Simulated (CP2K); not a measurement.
Runs of CP2K 2026.2 on Ta2C. Symmetry: P-3m1, No. 164, trigonal system. Conventional cell: a = 3.106 Å, b = 3.106 Å, c = 4.946 Å, α = 90.00°, β = 90.00°, γ = 120.00°. Around Ta (site symmetry 3m) lie 3 C at 2.18 Å. Around C (site symmetry -3m) lie 6 Ta at 2.18 Å. 

```tsv
task	level	potentials or basis	cell	smearing	EPS_DEFAULT	NGRIDS	points a segment of the path (NPOINTS)	bands added on the path	CUTOFF of the grids	gap on the mesh (eV)	pressure (GPa)	largest force (eV/Å)
band structure	r2SCAN	POTENTIAL_UZH Ta GTH-SCAN-q13, C GTH-SCAN-q4; TZVP-MOLOPT-SCAN-GTH basis	as given	fermi-dirac 0.0259 eV	1.0E-9	4	8	6	675 Ry	none	-2.4	0.16
single point	PBEsol	POTENTIAL_UZH Ta GTH-PBE-q13, C GTH-PBE-q4; TZVP-MOLOPT-PBE-GTH basis	as given	fermi-dirac 0.05 eV	1.0E-10	5	-	-	450 Ry	none	-3.4	-
single point	PBEsol	POTENTIAL_UZH Ta GTH-PBE-q13, C GTH-PBE-q4; TZVP-MOLOPT-PBE-GTH basis	atoms moved at random, drawn with an rms of 0.05 Å	fermi-dirac 0.05 eV	1.0E-10	4	-	-	450 Ry	none	-3.8	0.54
band structure	SCAN	POTENTIAL_UZH Ta GTH-SCAN-q13, C GTH-SCAN-q4; TZVP-MOLOPT-SCAN-GTH basis	as given	fermi-dirac 0.1 eV	1.0E-10	4	10	6	675 Ry	none	(a)	0.13
band structure	TASK	POTENTIAL_UZH Ta GTH-SCAN-q13, C GTH-SCAN-q4; TZVP-MOLOPT-SCAN-GTH basis	as given	fermi-dirac 0.01 eV	1.0E-10	4	8	2	675 Ry	none	(b)	0.31
```

Alike in all rows: no spin polarisation; k mesh 10 × 10 × 6.

Q: Fill in the values left out.

A: (a) -3.6; (b) 1.8.

Caveats: the basis of atomic orbitals isn't converged, which shifts pressures, moduli and gaps; spin-orbit coupling is left out, which moves the levels of the heavy elements (some runs); the potentials were made for another functional, which shifts forces and pressure (some runs).

A k mesh can miss the band edges, and the runs leave out spin-orbit coupling on Ta.

A gap of «none» marks a metal or a gap under the smearing width.

Wall-clock times with 3 atoms in the input: PBEsol single point (2 runs), 2.8 to 3 min each; r2SCAN band structure, 3.7 min; TASK band structure, 7.1 min; SCAN band structure, 8 min. They ran on one thread of Arm Neoverse V2. Launch command of the longest: `OMP_NUM_THREADS=1 cp2k.psmp -i ta2c_bands.inp -o ta2c_bands.out`. This isn't a like-for-like benchmark. The hosts were shared with other jobs, which can slow a run.
